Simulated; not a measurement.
# Zr2O: further runs on a relaxed guess, part 2 of 4

This session takes a relaxed cell of Zr2O and sets out to see whether it has a gap, which orbitals make up the states near it and how charge is shared, tighten the relaxation, test it by its phonons and get its elastic tensor.

DFT PBE, scalar-relativistic, plane waves, PAW. The steps go on from the part before.

### Step 3. A stricter relaxation, on the response runs' mesh and smearing

Contents of input.yaml:

```yaml
crystal:
  lattice:
    - [3.1816503183, 0.0, 0.0]
    - [0.0, 3.1816503183, 0.0]
    - [0.0, 0.0, 4.7117412812]
  atoms:
    - { symbol: Zr, position: [0.0, 0.0, 0.5] }
    - { symbol: Zr, position: [0.5, 0.5, 0.0] }
    - { symbol: O, position: [0.0, 0.0, 0.0] }
basis:
  ecutwfc: 420
kpoints:
  mp_grid: { grid: [14, 14, 10] }
hamiltonian:
  xc: pbe
scf:
  occupations: { method: fermi_dirac, width: 0.15 }
output:
  forces: true
  stress: true
  eigenvalues: true
relax:
  adjacent_minimum: "off"
  f_tol: 0.001
  max_steps: 60
  cell: { stress_tol: 0.01 }
```

Command:

```bash
> dft run input.yaml --threads 1 --pin off --max-ram 2560MiB --backend cpu --events-out ev --progress --plain --runs-dir out
```

Log:

```text
Warning: RAYON_NUM_THREADS=1 ignored (pool sized by the plan → 1); use --threads N
band count auto-derived: 20 (N_el = 30.0; filled up to band 15; 19 by the electrons, moments and atoms)
Engine: dft, x86_64-unknown-linux-gnu
Pseudopotentials: kind: paw
Pseudopotential: Zr, paw, valence charge 12, recommended cutoff 420 eV (normal), Zr.paw
Pseudopotential: O, paw, valence charge 6, recommended cutoff 420 eV (normal), O.paw
Functional definition: PBE
  parameter kappa = 0.804
  parameter beta = 0.06672455060314922
  exchange = pbe_x(kappa = kappa, mu = beta*pi^2/3)
  correlation = pbe_c(beta = beta)
Crystal: 3 atoms, lattice volume = 47.696 Å³
Basis set: ecut = 420 eV, 935 PW (Γ), exchange–correlation on 48×48×64 points (8 copies of the dense FFT grid, shifted against one another)
Bands: 20, of which v1, the nominal top of the filled ones, is band 15 counted from 1 (14 counted from 0)
Symmetry: 16 space group operations
Space group: P4/mmm (ITA 123), of the structure as read, at distance tolerance 3.6e-5 Å
k-points: 216 of 1960
Non-local potential: Zr, projectors of the file, l = 0: 3, l = 1: 2, l = 2: 2, l = 3: 2
Non-local potential: O, projectors of the file, l = 0: 2, l = 1: 2, l = 2: 1
PAW form: soft (Blöchl's): semilocal exchange-correlation on the pseudo side does not see the compensation charge
PAW one-centre angular grid: Zr, 590 points (default); XC on 64 Gauss nodes
PAW one-centre angular grid: O, 110 points (default); XC on 64 Gauss nodes
Initial density: superposition of atomic densities (neutral atoms: chi_scale 0, normalization atom), corrected by the library's trained network
Initial wavefunctions: pseudopotential atomic-orbital guess
Functional: x = pbe(κ = 0.804, μ = 0.2195149727645171), c = pbe(β = 0.06672455060314922)
SCF iter   1: F=—  HF=-8938.009180 eV  |F-HF|=—  |Δ(HF+E_count)|=         —  Δρ=8.38e-3  dr2=4.22e-2  ethr=1.77e-3  ⟨swp⟩=4.9  Hψ=16821  notcnv=0
preconditioner: auto → Kerker (q_TF=auto, 2.525 Å⁻¹)  [metal: Δε(μ)=0.034 eV  Ē_g=6.458 eV  σ=0.150 eV  W_gap=0.06  n_scr=14 (ndim 8)  ℏωp=18.6 eV  f_vac=0.000  D(μ)=1.56/eV (n_scr^D=14)]
SCF iter   2: F=—  HF=-8938.001962 eV  |F-HF|=—  |Δ(HF+E_count)|=   7.22e-3  Δρ=4.21e-3  dr2=6.76e-3  ethr=1.41e-4  ⟨swp⟩=1.1  Hψ=6066  notcnv=0
SCF iter   3: F=—  HF=-8938.001016 eV  |F-HF|=—  |Δ(HF+E_count)|=   9.45e-4  Δρ=1.57e-3  dr2=1.02e-3  ethr=2.25e-5  ⟨swp⟩=2.2  Hψ=7409  notcnv=0
SCF iter   4: F=—  HF=-8938.000906 eV  |F-HF|=—  |Δ(HF+E_count)|=   1.10e-4  Δρ=6.84e-4  dr2=1.81e-4  ethr=3.41e-6  ⟨swp⟩=2.1  Hψ=5354  notcnv=0
SCF iter   5: F=—  HF=-8938.000878 eV  |F-HF|=—  |Δ(HF+E_count)|=   2.77e-5  Δρ=1.80e-4  dr2=1.08e-5  ethr=6.03e-7  ⟨swp⟩=2.0  Hψ=5239  notcnv=0
SCF iter   6: F=—  HF=-8938.000675 eV  |F-HF|=—  |Δ(HF+E_count)|=   2.03e-4  Δρ=2.72e-5  dr2=2.85e-7  ethr=3.60e-8  ⟨swp⟩=2.0  Hψ=6603  notcnv=0
SCF iter   7: F=-8938.000675 eV  HF=-8938.000675 eV  |F-HF|=1.33e-8  |Δ(HF+E_count)|=   1.12e-8  Δρ=5.81e-6  dr2=2.30e-8  ethr=3.33e-10  ⟨swp⟩=4.7  Hψ=16562  notcnv=0
SCF 1 converged in 7 iterations: F = -8938.000675 eV  dr2 = 2.30e-8
relax step   1: F+E_penalty+E_count = -8938.00067480 eV  Δ(F+E_penalty+E_count) = +0.000e0 eV  max|allowed force component| = 1.104e-29 eV/Å  Δτ_max = 0.0000 Å  P = +0.231 GPa  Ω = 47.696 Å³  (7 SCF iters, dr2 threshold 1.00e-7 eV, accepted)
Crystal: 3 atoms, lattice volume = 47.808 Å³
Initial density: handed on by an earlier stage of this run
Initial wavefunctions: those handed on with the density
iter 1 solved again at ethr=1.36e-7 eV; its pass at ethr=3.10e-3 eV (dr2=4.09e-5 eV) is discarded
SCF iter   1: F=—  HF=-8938.000791 eV  |F-HF|=—  |Δ(HF+E_count)|=         —  Δρ=2.03e-4  dr2=4.35e-5  ethr=1.36e-7  ⟨swp⟩=2.0  Hψ=24127  notcnv=0
preconditioner: auto → Kerker (q_TF=auto, 2.524 Å⁻¹)  [metal: Δε(μ)=0.026 eV  Ē_g=6.421 eV  σ=0.150 eV  W_gap=0.04  n_scr=14 (ndim 8)  ℏωp=18.6 eV  f_vac=0.000  D(μ)=1.57/eV (n_scr^D=14)]
SCF iter   2: F=—  HF=-8938.000580 eV  |F-HF|=—  |Δ(HF+E_count)|=   2.11e-4  Δρ=1.07e-4  dr2=9.42e-6  ethr=1.36e-7  ⟨swp⟩=2.0  Hψ=4949  notcnv=0
SCF iter   3: F=—  HF=-8938.000578 eV  |F-HF|=—  |Δ(HF+E_count)|=   2.39e-6  Δρ=3.70e-5  dr2=1.73e-6  ethr=3.14e-8  ⟨swp⟩=1.6  Hψ=5282  notcnv=0
SCF iter   4: F=-8938.000578 eV  HF=-8938.000578 eV  |F-HF|=1.33e-7  |Δ(HF+E_count)|=   4.17e-7  Δρ=2.37e-5  dr2=1.95e-7  ethr=1.00e-9  ⟨swp⟩=3.0  Hψ=15967  notcnv=0
SCF 2 converged in 4 iterations: F = -8938.000578 eV  dr2 = 1.95e-7
relax step   2: F+E_penalty+E_count = -8938.00057752 eV  Δ(F+E_penalty+E_count) = +9.728e-5 eV  max|allowed force component| = 1.144e-29 eV/Å  Δτ_max = 0.0000 Å  P = -0.163 GPa  Ω = 47.808 Å³  energy of the carried Pulay correction = -1.739e-4 eV  (4 SCF iters, dr2 threshold 3.00e-7 eV, accepted)
Crystal: 3 atoms, lattice volume = 47.765 Å³
iter 1 solved again at ethr=1.70e-8 eV; its pass at ethr=3.10e-3 eV (dr2=5.09e-6 eV) is discarded
SCF iter   1: F=—  HF=-8938.000883 eV  |F-HF|=—  |Δ(HF+E_count)|=         —  Δρ=6.20e-5  dr2=5.46e-6  ethr=1.70e-8  ⟨swp⟩=2.3  Hψ=23916  notcnv=0
preconditioner: auto → Kerker (q_TF=auto, 2.525 Å⁻¹)  [metal: Δε(μ)=0.001 eV  Ē_g=6.426 eV  σ=0.150 eV  W_gap=0.00  n_scr=14 (ndim 8)  ℏωp=18.6 eV  f_vac=0.000  D(μ)=1.57/eV (n_scr^D=14)]
SCF iter   2: F=—  HF=-8938.000678 eV  |F-HF|=—  |Δ(HF+E_count)|=   2.05e-4  Δρ=2.82e-5  dr2=8.34e-7  ethr=1.70e-8  ⟨swp⟩=2.0  Hψ=6986  notcnv=0
SCF iter   3: F=-8938.000678 eV  HF=-8938.000678 eV  |F-HF|=7.46e-8  |Δ(HF+E_count)|=   1.56e-7  Δρ=1.15e-5  dr2=1.08e-7  ethr=4.19e-10  ⟨swp⟩=3.0  Hψ=14927  notcnv=0
SCF 3 converged in 3 iterations: F = -8938.000678 eV  dr2 = 1.08e-7
relax step   3: F+E_penalty+E_count = -8938.00067783 eV  Δ(F+E_penalty+E_count) = -1.003e-4 eV  max|allowed force component| = 5.943e-29 eV/Å  Δτ_max = 0.0000 Å  P = -0.026 GPa  Ω = 47.765 Å³  energy of the carried Pulay correction = -1.040e-4 eV  (3 SCF iters, dr2 threshold 1.26e-7 eV, accepted)
Crystal: 3 atoms, lattice volume = 47.754 Å³
iter 1 solved again at ethr=3.31e-9 eV; its pass at ethr=3.10e-3 eV (dr2=9.93e-7 eV) is discarded
SCF iter   1: F=—  HF=-8938.000907 eV  |F-HF|=—  |Δ(HF+E_count)|=         —  Δρ=5.57e-5  dr2=1.47e-6  ethr=3.31e-9  ⟨swp⟩=2.4  Hψ=24279  notcnv=0
preconditioner: auto → Kerker (q_TF=auto, 2.525 Å⁻¹)  [metal: Δε(μ)=0.027 eV  Ē_g=6.426 eV  σ=0.150 eV  W_gap=0.04  n_scr=14 (ndim 8)  ℏωp=18.6 eV  f_vac=0.000  D(μ)=1.57/eV (n_scr^D=14)]
SCF iter   2: F=—  HF=-8938.000702 eV  |F-HF|=—  |Δ(HF+E_count)|=   2.05e-4  Δρ=3.24e-5  dr2=5.09e-7  ethr=3.31e-9  ⟨swp⟩=2.0  Hψ=7363  notcnv=0
SCF iter   3: F=—  HF=-8938.000702 eV  |F-HF|=—  |Δ(HF+E_count)|=   1.15e-7  Δρ=7.02e-6  dr2=1.47e-8  ethr=1.70e-9  ⟨swp⟩=2.6  Hψ=6967  notcnv=0
SCF iter   4: F=-8938.000702 eV  HF=-8938.000702 eV  |F-HF|=1.60e-9  |Δ(HF+E_count)|=   1.97e-9  Δρ=3.15e-6  dr2=3.39e-9  ethr=4.79e-11  ⟨swp⟩=4.0  Hψ=12770  notcnv=0
SCF 4 converged in 4 iterations: F = -8938.000702 eV  dr2 = 3.39e-9
relax step   4: F+E_penalty+E_count = -8938.00070195 eV  Δ(F+E_penalty+E_count) = -2.412e-5 eV  max|allowed force component| = 1.196e-29 eV/Å  Δτ_max = 0.0000 Å  P = -0.000 GPa  Ω = 47.754 Å³  energy of the carried Pulay correction = -8.468e-5 eV  (4 SCF iters, dr2 threshold 1.44e-8 eV, accepted)
Initial wavefunctions: pseudopotential atomic-orbital guess (no wavefunctions were taken with the density)
iter 1 solved again at ethr=7.69e-8 eV; its pass at ethr=3.10e-3 eV (dr2=2.31e-5 eV) is discarded
SCF iter   1: F=—  HF=-8938.000989 eV  |F-HF|=—  |Δ(HF+E_count)|=         —  Δρ=2.63e-5  dr2=3.90e-8  ethr=7.69e-8  ⟨swp⟩=3.2  Hψ=28903  notcnv=0
SCF iter   2: F=—  HF=-8938.000784 eV  |F-HF|=—  |Δ(HF+E_count)|=   2.05e-4  Δρ=1.30e-5  dr2=2.04e-8  ethr=1.30e-10  ⟨swp⟩=3.0  Hψ=9103  notcnv=0
SCF iter   3: F=—  HF=-8938.000784 eV  |F-HF|=—  |Δ(HF+E_count)|=   8.73e-8  Δρ=8.59e-6  dr2=4.50e-9  ethr=6.81e-11  ⟨swp⟩=2.0  Hψ=4878  notcnv=0
SCF iter   4: F=—  HF=-8938.000785 eV  |F-HF|=—  |Δ(HF+E_count)|=   8.56e-8  Δρ=1.85e-6  dr2=4.42e-10  ethr=1.50e-11  ⟨swp⟩=2.2  Hψ=5339  notcnv=0
SCF iter   5: F=—  HF=-8938.000785 eV  |F-HF|=—  |Δ(HF+E_count)|=   3.40e-9  Δρ=2.01e-7  dr2=2.30e-11  ethr=1.47e-12  ⟨swp⟩=2.0  Hψ=5203  notcnv=0
SCF iter   6: F=—  HF=-8938.000785 eV  |F-HF|=—  |Δ(HF+E_count)|=  1.09e-11  Δρ=8.15e-8  dr2=3.14e-12  ethr=1.00e-12  ⟨swp⟩=1.0  Hψ=4320  notcnv=0
SCF iter   7: F=-8938.000785 eV  HF=-8938.000785 eV  |F-HF|=0.00e0  |Δ(HF+E_count)|=    0.00e0  Δρ=1.22e-8  dr2=5.72e-14  ethr=1.00e-12  ⟨swp⟩=4.2  Hψ=15243  notcnv=0
SCF 5 converged in 7 iterations: F = -8938.000785 eV  dr2 = 5.72e-14
relax step   5: F+E_penalty+E_count = -8938.00078456 eV  Δ(F+E_penalty+E_count) = -8.261e-5 eV  max|allowed force component| = 6.311e-30 eV/Å  Δτ_max = 0.0000 Å  P = +0.002 GPa  Ω = 47.754 Å³  stress off target by 5.70e-3 GPa  SCF on the basis re-selected at this cell (its energy is not comparable with the rows above)  (7 SCF iters)
basis re-selected at this cell: Δ(F+E_penalty+E_count) = -8.261e-5 eV, ΔP = +0.003 GPa vs the last step (what re-selecting the basis moved, of the pressure what is left beyond the Pulay correction that the steps carried, after the strain that the cell walked since its last selection, with what the two solves' SCF thresholds leave and, on support functions, any second-order correction that the steps lacked; it is no measure of the basis error at this ecutwfc). This SCF's stress stands 5.70e-3 GPa from its target on what of the cell is left free (relax.cell.stress_tol is 1.00e-2 GPa) and its largest allowed force component is 6.31e-30 eV/Å (relax.f_tol is 1.00e-3 eV/Å): within both
SCF converged after 7 iterations
Free energy (F): -8938.000785 eV
Harris-Foulkes:  -8938.000785 eV  (|F-HF|=0.00e0)
Internal energy: -8937.879866 eV  (E = F + TS)
E sigma→0 (E₀):  -8937.940325 eV
Entropy (-TS):   -0.120918 eV (-40.306 meV/atom)
Fermi energy:    15.635811 eV
--- Per-component energies (eV) ---
  E_band       = -142.409166
  E_kinetic    = 845.348217
  E_local      = -1496.071122  (includes V_loc(G=0)·N_el)
  E_nonlocal   = 207.346300
  E_hartree    = 487.832553
  E_xc         = -398.894238
  E_vxc        = -478.567799  (∫ρ·V_xc dr)
  E_paw        = -6065.956169  (= ΣΔE_a)
  E_vpaw       = -196.132378  (= ΣTr[D̂ρ^β])
  E_aug_tail   = 0.002506  (compensation charges beyond the density's cutoff)
  E_ewald      = -2517.487913
  E_smearing   = -0.120918  (= −TS)
  E_closure    = -0.000000  (closes the sum)
  Σ components = -8938.000785   (vs F -8938.000785, Δ=0.00e0)
--- Forces (eV/Å), atoms counted from 1 ---
  atom   1  Zr     0.00000000    -0.00000000     0.00000000
  atom   2  Zr     0.00000000     0.00000000     0.00000000
  atom   3  O     -0.00000000    -0.00000000     0.00000000
  max |Σ_I F_I| component: 9.47e-30 eV/Å
--- Stress (GPa, compression-positive) ---
        0.005700       0.000000       0.000000
        0.000000       0.005700       0.000000
        0.000000       0.000000      -0.004012
  P = ⅓ Tr σ = 0.0025 GPa (0.025 kbar)
--- Band table (eV; the first three rows and the last of 216) ---
  k-point 0: bands = ["-33.6570", "-33.1385", "-11.9095", "-11.6290", "-11.6290", "-11.0262", "-10.8352", "-10.8352", "-5.4163", "9.7020", "10.2296", "10.2296", "11.0312", "12.7889", "15.7803", "16.1477", "16.1477", "17.5550", "18.0879", "18.1354"]
  k-point 1: bands = ["-33.6558", "-33.1398", "-11.8945", "-11.6265", "-11.6265", "-11.0574", "-10.8379", "-10.8379", "-5.3776", "9.5234", "10.2159", "10.2159", "11.1642", "12.8311", "15.6845", "16.2353", "16.2353", "17.4897", "18.0690", "18.1553"]
  k-point 2: bands = ["-33.6526", "-33.1431", "-11.8494", "-11.6200", "-11.6200", "-11.1438", "-10.8452", "-10.8452", "-5.2763", "9.1251", "10.1814", "10.1814", "11.4799", "12.9532", "15.4282", "16.4866", "16.4866", "17.1215", "18.0682", "18.2103"]
  k-point 215: bands = ["-33.5233", "-33.0524", "-12.1520", "-12.1520", "-11.4337", "-11.3956", "-11.3378", "-11.3378", "-4.9705", "8.7656", "9.4811", "9.4811", "13.8361", "14.5408", "14.5408", "16.3454", "16.3454", "17.4816", "19.2789", "20.5453"]
--- Relaxed structure (4 steps of the walk, 4 accepted, 1 SCFs on fresh bases) ---
  F+E_penalty+E_count = -8938.00078456 eV   max|allowed force component| = 6.311e-30 eV/Å   (the final SCF, on the basis selected at the relaxed cell)
  cell:  # Å, volume = 47.7542 Å³
    - [3.1850681977143442, 2.640082602826731e-36, 0.0]
    - [2.640082602826731e-36, 3.1850681977143442, 0.0]
    - [0.0, 0.0, 4.707327286000529]
  atoms:
    - { symbol: Zr, position: [5.665062124815468e-37, 7.63551851605563e-38, 0.5] }
    - { symbol: Zr, position: [0.5, 0.5, 0.0] }
    - { symbol: O, position: [5.517277895472457e-37, 8.004979089413162e-38, 0.0] }
```

Wall time 35 s (1 thread of Intel Xeon Platinum 8488C (Sapphire Rapids), shared host); peak memory 0.53 GiB.

The steps of the relaxation:

```
step  energy from step 1 (eV/cell)  largest force component (eV/Å)  pressure (GPa)  volume (Å³)
   1                        0.0000                          0.0000            0.23        47.70
   2                        0.0001                          0.0000           -0.16        47.81
   3                        0.0000                          0.0000           -0.03        47.77
   4                        0.0000                          0.0000            0.00        47.75
   5                       -0.0001                          0.0000            0.00        47.75
```

Step 1 is the start. Step 5 repeats the geometry before it on a plane-wave basis chosen anew for that cell, so its energy need not be comparable with the rows above.

|  | before | after | change |
| --- | --- | --- | --- |
| a (Å) | 3.182 | 3.185 | +0.1 % |
| b (Å) | 3.182 | 3.185 | +0.1 % |
| c (Å) | 4.712 | 4.707 | -0.1 % |
| volume (Å³/atom) | 15.90 | 15.92 | +0.1 % |
| shortest distance (Å) | 2.250 | 2.252 | +0.1 % |
| space group (0.01 Å) | P4/mmm | P4/mmm | same |

The run keeps the 16 symmetry operations of the start, so it could not have lowered the symmetry.

### Step 4. A further run, with the input changed

Contents of input.yaml:

```yaml
crystal:
  lattice:
    - [3.1850681977, 0.0, 0.0]
    - [0.0, 3.1850681977, 0.0]
    - [0.0, 0.0, 4.707327286]
  atoms:
    - { symbol: Zr, position: [0.0, 0.0, 0.5] }
    - { symbol: Zr, position: [0.5, 0.5, 0.0] }
    - { symbol: O, position: [0.0, 0.0, 0.0] }
basis:
  ecutwfc: "400 K"
kpoints:
  mp_grid: { grid: [14, 14, 10] }
hamiltonian:
  xc: pbe
scf:
  occupations: { method: fermi_dirac, width: 0.15 }
  max_iter: 60
output:
  forces: true
  eigenvalues: true
  stress: true
```

Command:

```bash
> dft run input.yaml --threads 1 --pin off --max-ram 2560MiB --backend cpu --events-out ev --progress --plain --runs-dir out
```

Log:

```text
Error: inconsistent input (basis.ecutwfc, kpoints): the smallest per-k basis holds n_pw = 0 plane waves (k-point 1, counted from 0 among those solved) but the deck needs at least 16 band(s) per channel, and no run solves more bands than the smallest per-k basis has plane waves; raise basis.ecutwfc until the smallest per-k basis, which caps the automatic band count, holds at least 16 plane waves
```

Run time: 0.06 s. Hardware: 1 thread of Intel Xeon Platinum 8488C (Sapphire Rapids), shared host; peak memory 0.096 GiB.

### Step 5. Why it ended so

Nothing was computed: the input was turned down at the start. The line that matters: «inconsistent input (basis.ecutwfc, kpoints): the smallest per-k basis holds n_pw = 0 plane waves (k-point 1, counted from 0 among those solved) but the deck needs at least 16 band(s) per channel ...»

In the input, basis.ecutwfc is 400 K. The trouble is the unit typed with the number. At this value the smallest basis holds 0 plane waves, fewer than the 16 bands to be solved.

Remedy: set basis.ecutwfc to 420.

[end of part 2 of 4]
